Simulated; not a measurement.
**Al3GaAs4: a trial structure relaxed**

Where does this trial cell of Al3GaAs4 go when cell and atoms are let free?

Program: an electronic-structure code. Level of theory: DFT PBE, scalar-relativistic, plane waves, PAW. These are calculated values, not measurements.

## Step 1: Starting point

Symmetry: Pmm2, No. 25, orthorhombic system. The conventional cell has a = 3.846 Å, b = 7.692 Å, c = 5.439 Å, α = 90.00°, β = 90.00°, γ = 90.00°. Around Al (site symmetry mm2) lie 4 As at 2.36 Å. Al (site symmetry m) has 4 As at 2.36 Å as nearest neighbours. Ga (site symmetry mm2) is surrounded by 4 As at 2.36 Å. Around As (site symmetry m) lie 3 Al at 2.36 Å and 1 Ga at 2.36 Å. As (site symmetry mm2) has 4 Al at 2.36 Å as nearest neighbours. As (site symmetry mm2) is surrounded by 2 Al at 2.36 Å and 2 Ga at 2.36 Å.

As a file:

```
Al Ga As
1.0
     3.84586    0.00000    0.00000
     0.00000    7.69172    0.00000
     0.00000    0.00000    5.43887
Al Ga As
3 1 4
Cartesian
  0.0000 0.0000 0.0000
  1.9229 1.9229 2.7194
  1.9229 5.7688 2.7194
  0.0000 3.8459 0.0000
  0.0000 5.7688 4.0792
  1.9229 0.0000 1.3597
  0.0000 1.9229 4.0792
  1.9229 3.8459 1.3597
```

The start is an ordering of an alloy on its end members' structure types: elements ordered on the sites of the GaAs type, Al/Ga on Ga (Pmm2, No. 25).

## Step 2: The guess as it stands, on a coarse mesh

input.yaml reads:

```yaml
crystal:
  lattice:
    - [3.84586153, 0.0, 0.0]
    - [0.0, 7.69172305, 0.0]
    - [0.0, 0.0, 5.43886953]
  atoms:
    - { symbol: Al, position: [0.0, 0.0, 0.0] }
    - { symbol: Al, position: [0.5, 0.25, 0.5] }
    - { symbol: Al, position: [0.5, 0.75, 0.5] }
    - { symbol: Ga, position: [0.0, 0.5, 0.0] }
    - { symbol: As, position: [0.0, 0.75, 0.75] }
    - { symbol: As, position: [0.5, 0.0, 0.25] }
    - { symbol: As, position: [0.0, 0.25, 0.75] }
    - { symbol: As, position: [0.5, 0.5, 0.25] }
basis:
  ecutwfc: 420
kpoints:
  mp_grid: { grid: [4, 2, 4] }
hamiltonian:
  xc: pbe
scf:
  occupations: { method: gaussian, width: 0.1 }
  lower_state_search: "off"
output:
  forces: true
  stress: true
  eigenvalues: true
```

On the command line:

```bash
dft run input.yaml --threads 1 --pin off --max-ram 2560MiB --backend cpu --events-out ev --progress --plain --runs-dir out
```

Log, cut to the lines that bear on the results:

```text
[...]
SCF converged after 7 iterations
Free energy (F): -24822.401136 eV
[...]
E sigma→0 (E₀):  -24822.401136 eV
Fermi energy:    8.903028 eV
[...]
--- Forces (eV/Å), atoms counted from 1 ---
  atom   1  Al     0.00000000     0.00000000     0.00876451
  atom   2  Al    -0.00000000     0.01617428     0.00008127
  atom   3  Al    -0.00000000    -0.01617428     0.00008127
  atom   4  Ga    -0.00000000     0.00000000     0.01110700
  atom   5  As    -0.00000000     0.04009407    -0.07621128
  atom   6  As     0.00000000     0.00000000     0.01963233
  atom   7  As    -0.00000000    -0.04009407    -0.07621128
  atom   8  As     0.00000000     0.00000000     0.11275495
[...]
--- Stress (GPa, compression-positive) ---
       15.162342       0.000000       0.000000
        0.000000      15.190143       0.000000
        0.000000       0.000000      14.004988
  P = ⅓ Tr σ = 14.7858 GPa (147.858 kbar)
--- Band table (eV; the first three rows and the last of 18) ---
[...]
```

Run time: 9.8 s. Hardware: 1 thread of Arm Neoverse V2, shared host; peak memory 0.4 GiB.

From the probe: pressure 14.8 GPa, largest force 0.11 eV/Å, gap on this mesh 1.20 eV. A guess like this is first relaxed loosely on the coarse mesh.

## Step 3: Rough relaxation on the coarse mesh

Changes to input.yaml since step 2:

```diff
@@ -27 +27,6 @@
   eigenvalues: true
+relax:
+  adjacent_minimum: "off"
+  f_tol: 0.04
+  max_steps: 70
+  cell: { stress_tol: 0.4 }
```

On the command line:

```bash
dft run input.yaml --threads 1 --pin off --max-ram 2560MiB --backend cpu --events-out ev --progress --plain --runs-dir out
```

Log:

```text
Warning: RAYON_NUM_THREADS=1 ignored (pool sized by the plan → 1); use --threads N
Engine: dft, aarch64-unknown-linux-gnu
Pseudopotentials: kind: paw
Pseudopotential: Al, paw, valence charge 3, recommended cutoff 420 eV (normal), Al.paw
Pseudopotential: Ga, paw, valence charge 13, recommended cutoff 420 eV (normal), Ga.paw
Pseudopotential: As, paw, valence charge 15, recommended cutoff 420 eV (normal), As.paw
Functional definition: PBE
  parameter kappa = 0.804
  parameter beta = 0.06672455060314922
  exchange = pbe_x(kappa = kappa, mu = beta*pi^2/3)
  correlation = pbe_c(beta = beta)
Crystal: 8 atoms, lattice volume = 160.889 Å³
Basis set: ecut = 420 eV, 3123 PW (Γ), exchange–correlation on 54×108×80 points (8 copies of the dense FFT grid, shifted against one another)
Bands: 50, of which v1, the nominal top of the filled ones, is band 41 counted from 1 (40 counted from 0)
Symmetry: 4 space group operations
Space group: Pmm2 (ITA 25), of the structure as read, at distance tolerance 5.4e-5 Å
k-points: 18 of 32 (time reversal used)
Non-local potential: Al, projectors of the file, l = 0: 2, l = 1: 2, l = 2: 1
Non-local potential: Ga, projectors of the file, l = 0: 2, l = 1: 2, l = 2: 3, l = 3: 1
Non-local potential: As, projectors of the file, l = 0: 2, l = 1: 2, l = 2: 3, l = 3: 1
PAW form: soft (Blöchl's): semilocal exchange-correlation on the pseudo side does not see the compensation charge
PAW one-centre angular grid: Al, 110 points (default); XC on 64 Gauss nodes
PAW one-centre angular grid: Ga, 590 points (default); XC on 64 Gauss nodes
PAW one-centre angular grid: As, 590 points (default); XC on 64 Gauss nodes
Initial density: superposition of atomic densities (neutral atoms: chi_scale 0, normalization atom), corrected by the library's trained network
Initial wavefunctions: pseudopotential atomic-orbital guess
Functional: x = pbe(κ = 0.804, μ = 0.2195149727645171), c = pbe(β = 0.06672455060314922)
SCF iter   1: F=—  HF=-24822.404274 eV  |F-HF|=—  |Δ(HF+E_count)|=         —  Δρ=1.14e-3  dr2=3.42e-3  ethr=1.77e-3  ⟨swp⟩=7.9  Hψ=3673  notcnv=0
preconditioner: auto → Resta (q_TF=auto, 2.438 Å⁻¹)  ε∞=3.7  [insulator: Δε(μ)=1.192 eV  Ē_g=11.473 eV  σ=0.100 eV  W_gap=1.00  n_scr=38 (ndim 8)  ℏωp=19.0 eV  f_vac=0.006  D(μ)=0.00/eV (n_scr^D=0)  ε∞_Penn≈3.7]
SCF iter   2: F=—  HF=-24822.401270 eV  |F-HF|=—  |Δ(HF+E_count)|=   3.00e-3  Δρ=7.24e-4  dr2=8.77e-4  ethr=4.17e-6  ⟨swp⟩=2.0  Hψ=1415  notcnv=0
SCF iter   3: F=—  HF=-24822.401176 eV  |F-HF|=—  |Δ(HF+E_count)|=   9.38e-5  Δρ=3.41e-4  dr2=1.90e-4  ethr=1.07e-6  ⟨swp⟩=2.0  Hψ=1217  notcnv=0
SCF iter   4: F=—  HF=-24822.401168 eV  |F-HF|=—  |Δ(HF+E_count)|=   8.09e-6  Δρ=1.07e-4  dr2=1.96e-5  ethr=2.31e-7  ⟨swp⟩=2.0  Hψ=1216  notcnv=0
SCF iter   5: F=—  HF=-24822.401135 eV  |F-HF|=—  |Δ(HF+E_count)|=   3.25e-5  Δρ=3.07e-5  dr2=1.54e-6  ethr=2.39e-8  ⟨swp⟩=2.0  Hψ=1578  notcnv=0
SCF iter   6: F=—  HF=-24822.401135 eV  |F-HF|=—  |Δ(HF+E_count)|=   1.23e-8  Δρ=1.33e-5  dr2=3.17e-7  ethr=1.88e-9  ⟨swp⟩=2.0  Hψ=1578  notcnv=0
SCF iter   7: F=-24822.401136 eV  HF=-24822.401136 eV  |F-HF|=3.68e-8  |Δ(HF+E_count)|=   2.06e-7  Δρ=4.30e-6  dr2=3.59e-8  ethr=1.22e-10  ⟨swp⟩=9.2  Hψ=4064  notcnv=0
SCF 1 converged in 7 iterations: F = -24822.401136 eV  dr2 = 3.59e-8
relax step   1: F+E_penalty+E_count = -24822.40113564 eV  Δ(F+E_penalty+E_count) = +0.000e0 eV  max|allowed force component| = 1.128e-1 eV/Å  Δτ_max = 0.0000 Å  P = +14.786 GPa  Ω = 160.889 Å³  (7 SCF iters, dr2 threshold 1.00e-7 eV, accepted)
Crystal: 8 atoms, lattice volume = 182.176 Å³
Basis set: ecut = 420 eV, 3561 PW (Γ), exchange–correlation on 54×108×80 points (8 copies of the dense FFT grid, shifted against one another)
Initial density: handed on by an earlier stage of this run
Initial wavefunctions: those handed on with the density
iter 1 solved again at ethr=1.05e-4 eV; its pass at ethr=3.10e-3 eV (dr2=8.58e-2 eV) is discarded
SCF iter   1: F=—  HF=-24823.470672 eV  |F-HF|=—  |Δ(HF+E_count)|=         —  Δρ=5.64e-3  dr2=8.56e-2  ethr=1.05e-4  ⟨swp⟩=1.6  Hψ=5101  notcnv=0
preconditioner: auto → Resta (q_TF=auto, 2.388 Å⁻¹)  ε∞=3.7  [insulator: Δε(μ)=1.337 eV  Ē_g=10.938 eV  σ=0.100 eV  W_gap=1.00  n_scr=44 (ndim 8)  ℏωp=17.8 eV  f_vac=0.044  D(μ)=0.00/eV (n_scr^D=0)  ε∞_Penn≈3.7]
SCF iter   2: F=—  HF=-24823.459715 eV  |F-HF|=—  |Δ(HF+E_count)|=   1.10e-2  Δρ=3.47e-3  dr2=3.25e-2  ethr=1.04e-4  ⟨swp⟩=1.0  Hψ=900  notcnv=0
SCF iter   3: F=—  HF=-24823.462361 eV  |F-HF|=—  |Δ(HF+E_count)|=   2.65e-3  Δρ=7.46e-4  dr2=1.49e-3  ethr=3.97e-5  ⟨swp⟩=2.9  Hψ=1565  notcnv=0
SCF iter   4: F=—  HF=-24823.462349 eV  |F-HF|=—  |Δ(HF+E_count)|=   1.15e-5  Δρ=4.37e-4  dr2=3.74e-4  ethr=1.82e-6  ⟨swp⟩=2.0  Hψ=1638  notcnv=0
SCF iter   5: F=—  HF=-24823.463046 eV  |F-HF|=—  |Δ(HF+E_count)|=   6.96e-4  Δρ=1.06e-4  dr2=3.60e-5  ethr=4.57e-7  ⟨swp⟩=2.0  Hψ=1188  notcnv=0
SCF iter   6: F=—  HF=-24823.463090 eV  |F-HF|=—  |Δ(HF+E_count)|=   4.43e-5  Δρ=4.50e-5  dr2=3.75e-6  ethr=4.39e-8  ⟨swp⟩=2.0  Hψ=1638  notcnv=0
SCF iter   7: F=-24823.463092 eV  HF=-24823.463092 eV  |F-HF|=1.24e-7  |Δ(HF+E_count)|=   2.14e-6  Δρ=2.11e-5  dr2=6.00e-7  ethr=9.76e-10  ⟨swp⟩=9.1  Hψ=4826  notcnv=0
SCF 2 converged in 7 iterations: F = -24823.463092 eV  dr2 = 6.00e-7
relax step   2: F+E_penalty+E_count = -24823.46309198 eV  Δ(F+E_penalty+E_count) = -1.062e0 eV  max|allowed force component| = 3.465e-2 eV/Å  Δτ_max = 0.0079 Å  P = +2.394 GPa  Ω = 182.176 Å³  energy of the carried Pulay correction = -4.857e-3 eV  (7 SCF iters, dr2 threshold 8.00e-7 eV, accepted)
Crystal: 8 atoms, lattice volume = 187.002 Å³
Basis set: ecut = 420 eV, 3673 PW (Γ), exchange–correlation on 54×108×80 points (8 copies of the dense FFT grid, shifted against one another)
iter 1 solved again at ethr=3.99e-6 eV; its pass at ethr=3.10e-3 eV (dr2=3.27e-3 eV) is discarded
SCF iter   1: F=—  HF=-24823.505436 eV  |F-HF|=—  |Δ(HF+E_count)|=         —  Δρ=1.09e-3  dr2=3.27e-3  ethr=3.99e-6  ⟨swp⟩=1.3  Hψ=4663  notcnv=0
preconditioner: auto → Resta (q_TF=auto, 2.378 Å⁻¹)  ε∞=3.6  [insulator: Δε(μ)=1.313 eV  Ē_g=10.837 eV  σ=0.100 eV  W_gap=1.00  n_scr=44 (ndim 8)  ℏωp=17.6 eV  f_vac=0.026  D(μ)=0.00/eV (n_scr^D=0)  ε∞_Penn≈3.6]
SCF iter   2: F=—  HF=-24823.504970 eV  |F-HF|=—  |Δ(HF+E_count)|=   4.66e-4  Δρ=6.70e-4  dr2=1.25e-3  ethr=3.98e-6  ⟨swp⟩=1.0  Hψ=900  notcnv=0
SCF iter   3: F=—  HF=-24823.505014 eV  |F-HF|=—  |Δ(HF+E_count)|=   4.45e-5  Δρ=1.45e-4  dr2=5.04e-5  ethr=1.53e-6  ⟨swp⟩=2.9  Hψ=1626  notcnv=0
SCF iter   4: F=—  HF=-24823.505102 eV  |F-HF|=—  |Δ(HF+E_count)|=   8.74e-5  Δρ=8.72e-5  dr2=1.35e-5  ethr=6.15e-8  ⟨swp⟩=2.0  Hψ=1638  notcnv=0
SCF iter   5: F=—  HF=-24823.505125 eV  |F-HF|=—  |Δ(HF+E_count)|=   2.27e-5  Δρ=3.33e-5  dr2=2.31e-6  ethr=1.65e-8  ⟨swp⟩=2.0  Hψ=1277  notcnv=0
SCF iter   6: F=-24823.505125 eV  HF=-24823.505125 eV  |F-HF|=1.22e-7  |Δ(HF+E_count)|=   4.55e-7  Δρ=1.27e-5  dr2=3.91e-7  ethr=9.76e-10  ⟨swp⟩=8.1  Hψ=4511  notcnv=0
SCF 3 converged in 6 iterations: F = -24823.505125 eV  dr2 = 3.91e-7
relax step   3: F+E_penalty+E_count = -24823.50512513 eV  Δ(F+E_penalty+E_count) = -4.203e-2 eV  max|allowed force component| = 7.480e-3 eV/Å  Δτ_max = 0.0025 Å  P = +0.491 GPa  Ω = 187.002 Å³  energy of the carried Pulay correction = -5.876e-3 eV  (6 SCF iters, dr2 threshold 8.00e-7 eV, accepted)
Crystal: 8 atoms, lattice volume = 188.290 Å³
Basis set: ecut = 420 eV, 3689 PW (Γ), exchange–correlation on 54×108×80 points (8 copies of the dense FFT grid, shifted against one another)
iter 1 solved again at ethr=3.65e-7 eV; its pass at ethr=3.10e-3 eV (dr2=2.99e-4 eV) is discarded
SCF iter   1: F=—  HF=-24823.506907 eV  |F-HF|=—  |Δ(HF+E_count)|=         —  Δρ=3.02e-4  dr2=2.52e-4  ethr=3.65e-7  ⟨swp⟩=3.8  Hψ=4793  notcnv=0
preconditioner: auto → Resta (q_TF=auto, 2.375 Å⁻¹)  ε∞=3.6  [insulator: Δε(μ)=1.263 eV  Ē_g=10.813 eV  σ=0.100 eV  W_gap=1.00  n_scr=44 (ndim 8)  ℏωp=17.5 eV  f_vac=0.023  D(μ)=0.00/eV (n_scr^D=0)  ε∞_Penn≈3.6]
SCF iter   2: F=—  HF=-24823.506967 eV  |F-HF|=—  |Δ(HF+E_count)|=   6.10e-5  Δρ=1.84e-4  dr2=9.47e-5  ethr=3.07e-7  ⟨swp⟩=1.0  Hψ=900  notcnv=0
SCF iter   3: F=—  HF=-24823.506972 eV  |F-HF|=—  |Δ(HF+E_count)|=   4.46e-6  Δρ=3.86e-5  dr2=3.99e-6  ethr=1.16e-7  ⟨swp⟩=2.1  Hψ=1584  notcnv=0
SCF iter   4: F=—  HF=-24823.506971 eV  |F-HF|=—  |Δ(HF+E_count)|=   7.24e-7  Δρ=2.35e-5  dr2=1.07e-6  ethr=8.40e-10  ⟨swp⟩=8.2  Hψ=4804  notcnv=0
SCF iter   5: F=-24823.506973 eV  HF=-24823.506973 eV  |F-HF|=3.94e-8  |Δ(HF+E_count)|=   1.76e-6  Δρ=6.04e-6  dr2=9.61e-8  ethr=8.40e-10  ⟨swp⟩=6.2  Hψ=3836  notcnv=0
SCF 4 converged in 5 iterations: F = -24823.506973 eV  dr2 = 9.61e-8
relax step   4: F+E_penalty+E_count = -24823.50697300 eV  Δ(F+E_penalty+E_count) = -1.848e-3 eV  max|allowed force component| = 3.529e-3 eV/Å  Δτ_max = 0.0009 Å  P = +0.021 GPa  Ω = 188.290 Å³  energy of the carried Pulay correction = -6.143e-3 eV  (5 SCF iters, dr2 threshold 6.88e-7 eV, accepted)
Basis set: ecut = 420 eV, 3689 PW (Γ), exchange–correlation on 60×120×80 points (8 copies of the dense FFT grid, shifted against one another)
Initial wavefunctions: pseudopotential atomic-orbital guess (no wavefunctions were taken with the density)
iter 1 solved again at ethr=1.88e-7 eV; its pass at ethr=3.10e-3 eV (dr2=1.54e-4 eV) is discarded
SCF iter   1: F=—  HF=-24823.506821 eV  |F-HF|=—  |Δ(HF+E_count)|=         —  Δρ=6.48e-4  dr2=2.62e-5  ethr=1.88e-7  ⟨swp⟩=2.9  Hψ=5475  notcnv=0
preconditioner: auto → Resta (q_TF=auto, 2.375 Å⁻¹)  ε∞=3.6  [insulator: Δε(μ)=1.264 eV  Ē_g=10.815 eV  σ=0.100 eV  W_gap=1.00  n_scr=44 (ndim 8)  ℏωp=17.5 eV  f_vac=0.022  D(μ)=0.00/eV (n_scr^D=0)  ε∞_Penn≈3.6]
SCF iter   2: F=—  HF=-24823.515709 eV  |F-HF|=—  |Δ(HF+E_count)|=   8.89e-3  Δρ=3.29e-4  dr2=6.52e-6  ethr=3.19e-8  ⟨swp⟩=2.0  Hψ=1188  notcnv=0
SCF iter   3: F=—  HF=-24823.518655 eV  |F-HF|=—  |Δ(HF+E_count)|=   2.95e-3  Δρ=4.82e-5  dr2=3.17e-7  ethr=7.95e-9  ⟨swp⟩=2.0  Hψ=1278  notcnv=0
SCF iter   4: F=—  HF=-24823.518715 eV  |F-HF|=—  |Δ(HF+E_count)|=   6.04e-5  Δρ=7.17e-6  dr2=5.99e-8  ethr=3.86e-10  ⟨swp⟩=2.0  Hψ=1278  notcnv=0
SCF iter   5: F=—  HF=-24823.518716 eV  |F-HF|=—  |Δ(HF+E_count)|=   1.83e-7  Δρ=2.11e-6  dr2=1.42e-8  ethr=7.30e-11  ⟨swp⟩=2.0  Hψ=1258  notcnv=0
SCF iter   6: F=-24823.518716 eV  HF=-24823.518716 eV  |F-HF|=4.11e-9  |Δ(HF+E_count)|=   1.47e-8  Δρ=8.94e-7  dr2=3.37e-9  ethr=6.24e-12  ⟨swp⟩=5.0  Hψ=3161  notcnv=0
SCF 5 converged in 6 iterations: F = -24823.518716 eV  dr2 = 3.37e-9
relax step   5: F+E_penalty+E_count = -24823.51871565 eV  Δ(F+E_penalty+E_count) = -1.174e-2 eV  max|allowed force component| = 3.477e-3 eV/Å  Δτ_max = 0.0000 Å  P = +0.101 GPa  Ω = 188.290 Å³  stress off target by 1.04e-1 GPa  SCF on the basis re-selected at this cell (its energy is not comparable with the rows above)  (6 SCF iters)
basis re-selected at this cell: Δ(F+E_penalty+E_count) = -1.174e-2 eV, ΔP = +0.080 GPa vs the last step (what re-selecting the basis moved, of the pressure what is left beyond the Pulay correction that the steps carried, after the strain that the cell walked since its last selection, with what the two solves' SCF thresholds leave and, on support functions, any second-order correction that the steps lacked; it is no measure of the basis error at this ecutwfc). The dense FFT grid was sized anew with the basis: this SCF ran on 30×60×40 points, the steps before it on 27×54×40, so part of this shift can come from that change (see relax.cell in the input reference). This SCF's stress stands 1.04e-1 GPa from its target on what of the cell is left free (relax.cell.stress_tol is 4.00e-1 GPa) and its largest allowed force component is 3.48e-3 eV/Å (relax.f_tol is 4.00e-2 eV/Å): within both
SCF converged after 6 iterations
Free energy (F): -24823.518716 eV
Harris-Foulkes:  -24823.518716 eV  (|F-HF|=4.11e-9)
Internal energy: -24823.518716 eV  (E = F + TS)
E sigma→0 (E₀):  -24823.518716 eV
Fermi energy:    7.057657 eV
--- Per-component energies (eV) ---
  E_band       = -1151.719178
  E_kinetic    = 596.091314
  E_local      = -10913.981603  (includes V_loc(G=0)·N_el)
  E_nonlocal   = -2225.510368
  E_hartree    = 5675.050170
  E_xc         = -503.694586
  E_vxc        = -460.098265  (∫ρ·V_xc dr)
  E_paw        = -10734.218556  (= ΣΔE_a)
  E_vpaw       = 501.676646  (= ΣTr[D̂ρ^β])
  E_aug_tail   = -0.000086  (compensation charges beyond the density's cutoff)
  E_ewald      = -6717.255000
  E_smearing   = -0.000000  (= −TS)
  E_closure    = 0.000000  (closes the sum)
  Σ components = -24823.518716   (vs F -24823.518716, Δ=0.00e0)
--- Forces (eV/Å), atoms counted from 1 ---
  atom   1  Al     0.00000000    -0.00000000    -0.00047430
  atom   2  Al    -0.00000000     0.00024128    -0.00003807
  atom   3  Al    -0.00000000    -0.00024128    -0.00003807
  atom   4  Ga    -0.00000000     0.00000000     0.00020769
  atom   5  As    -0.00000000     0.00004094    -0.00146004
  atom   6  As    -0.00000000    -0.00000000    -0.00021360
  atom   7  As    -0.00000000    -0.00004094    -0.00146004
  atom   8  As    -0.00000000     0.00000000     0.00347732
  max |Σ_I F_I| component: 8.68e-7 eV/Å
--- Stress (GPa, compression-positive) ---
        0.096529      -0.000000      -0.000000
       -0.000000       0.101166       0.000000
       -0.000000       0.000000       0.104479
  P = ⅓ Tr σ = 0.1007 GPa (1.007 kbar)
--- Band table (eV; the first three rows and the last of 18) ---
  k-point 0: bands = ["-28.2139", "-28.2113", "-28.1899", "-28.1881", "-28.1821", "-28.1487", "-28.1482", "-28.1390", "-28.1380", "-28.1373", "-28.1372", "-28.1216", "-28.1214", "-28.1188", "-28.1186", "-28.0792", "-28.0791", "-28.0766", "-28.0721", "-28.0667", "-8.0712", "-8.0559", "-8.0291", "-7.9931", "-7.9751", "-5.4644", "-4.1760", "-4.0842", "-3.4597", "0.7171", "1.6068", "1.8855", "3.5686", "3.5913", "4.1284", "4.1316", "5.3703", "5.4066", "6.3708", "6.3736", "6.4259", "7.6894", "7.8610", "8.4790", "9.4807", "9.5382", "10.4753", "10.5034", "10.5044", "12.0793"]
  k-point 1: bands = ["-28.2139", "-28.2113", "-28.1899", "-28.1881", "-28.1821", "-28.1487", "-28.1482", "-28.1390", "-28.1380", "-28.1373", "-28.1372", "-28.1216", "-28.1214", "-28.1188", "-28.1186", "-28.0792", "-28.0792", "-28.0766", "-28.0721", "-28.0667", "-8.0722", "-8.0568", "-8.0293", "-7.9926", "-7.9751", "-5.2592", "-4.1425", "-4.0428", "-3.8893", "0.8521", "1.2783", "1.6111", "4.3497", "4.3514", "4.4895", "4.5842", "4.9428", "5.4024", "5.4417", "5.8548", "5.8663", "8.0349", "8.6274", "9.0474", "9.1732", "9.4533", "9.8464", "10.9588", "11.0746", "11.2624"]
  k-point 2: bands = ["-28.2139", "-28.2113", "-28.1899", "-28.1881", "-28.1821", "-28.1487", "-28.1482", "-28.1390", "-28.1380", "-28.1373", "-28.1372", "-28.1216", "-28.1214", "-28.1188", "-28.1186", "-28.0792", "-28.0791", "-28.0766", "-28.0721", "-28.0667", "-8.0732", "-8.0576", "-8.0295", "-7.9921", "-7.9751", "-4.7482", "-4.6118", "-4.0824", "-3.9994", "0.5545", "0.8877", "2.8624", "3.2497", "4.9374", "4.9374", "5.0115", "5.0285", "5.4357", "5.5169", "5.5671", "5.6127", "7.7603", "8.3546", "8.7455", "8.8724", "9.9608", "9.9718", "10.9085", "11.0191", "11.0299"]
  k-point 17: bands = ["-28.2142", "-28.2102", "-28.1899", "-28.1884", "-28.1820", "-28.1483", "-28.1482", "-28.1385", "-28.1384", "-28.1376", "-28.1376", "-28.1206", "-28.1205", "-28.1190", "-28.1190", "-28.0795", "-28.0792", "-28.0756", "-28.0718", "-28.0669", "-8.0813", "-8.0538", "-8.0283", "-7.9849", "-7.9839", "-3.8614", "-3.8088", "-3.7689", "-3.7148", "0.4154", "1.1480", "1.1535", "1.1699", "3.5394", "3.6684", "3.7073", "3.7146", "4.8175", "4.8324", "4.8679", "4.8913", "9.4628", "9.9647", "10.0090", "10.1921", "10.5551", "10.6143", "10.6567", "10.7140", "12.7551"]
--- Relaxed structure (4 steps of the walk, 4 accepted, 1 SCFs on fresh bases) ---
  F+E_penalty+E_count = -24823.51871565 eV   max|allowed force component| = 3.477e-3 eV/Å   (the final SCF, on the basis selected at the relaxed cell)
  cell:  # Å, volume = 188.2897 Å³
    - [4.0742239013543, 5.851648192292948e-36, 6.550194081558479e-17]
    - [1.1703296369370454e-35, 8.147660455524402, 2.7236762459625786e-34]
    - [9.263373298251524e-17, 1.9259299441040917e-34, 5.6721633613655476]
  atoms:
    - { symbol: Al, position: [3.7822388925973373e-20, 0.0, 0.00016059516643840747] }
    - { symbol: Al, position: [0.5, 0.24976608308970416, 0.5000108924669946] }
    - { symbol: Al, position: [0.5, 0.750233916910296, 0.5000108924669946] }
    - { symbol: Ga, position: [6.47858611167999e-21, 0.5, 2.7508299830747962e-5] }
    - { symbol: As, position: [-2.476911152822703e-19, 0.7506397880061234, 0.7489482949910456] }
    - { symbol: As, position: [0.5, 6.681911775230489e-52, 0.24990303496172925] }
    - { symbol: As, position: [-2.476911152822703e-19, 0.2493602119938766, 0.7489482949910456] }
    - { symbol: As, position: [0.5, 0.5, 0.2519904866559214] }
```

Wall time 64 s (1 thread of Arm Neoverse V2, shared host); peak memory 0.46 GiB.

Step by step:

| step | energy from step 1 (eV/cell) | largest force component (eV/Å) | pressure (GPa) | volume (Å³) |
| --- | --- | --- | --- | --- |
| 1 | 0.0000 | 0.1128 | 14.79 | 160.89 |
| 2 | -1.0620 | 0.0347 | 2.39 | 182.18 |
| 3 | -1.1040 | 0.0075 | 0.49 | 187.00 |
| 4 | -1.1058 | 0.0035 | 0.02 | 188.29 |
| 5 | -1.1176 | 0.0035 | 0.10 | 188.29 |

Step 1 is the start. Step 5 repeats the geometry before it on a plane-wave basis chosen anew for that cell, so its energy need not be comparable with the rows above.

|  | before | after | change |
| --- | --- | --- | --- |
| a (Å) | 3.846 | 4.074 | +5.9 % |
| b (Å) | 7.692 | 8.148 | +5.9 % |
| c (Å) | 5.439 | 5.672 | +4.3 % |
| volume (Å³/atom) | 20.11 | 23.54 | +17.0 % |
| shortest distance (Å) | 2.355 | 2.477 | +5.2 % |
| space group (0.01 Å) | Pmm2 | Pmm2 | same |

The run keeps the 4 symmetry operations of the start, so it could not have lowered the symmetry.

(Part 1 of 2 ends here.)
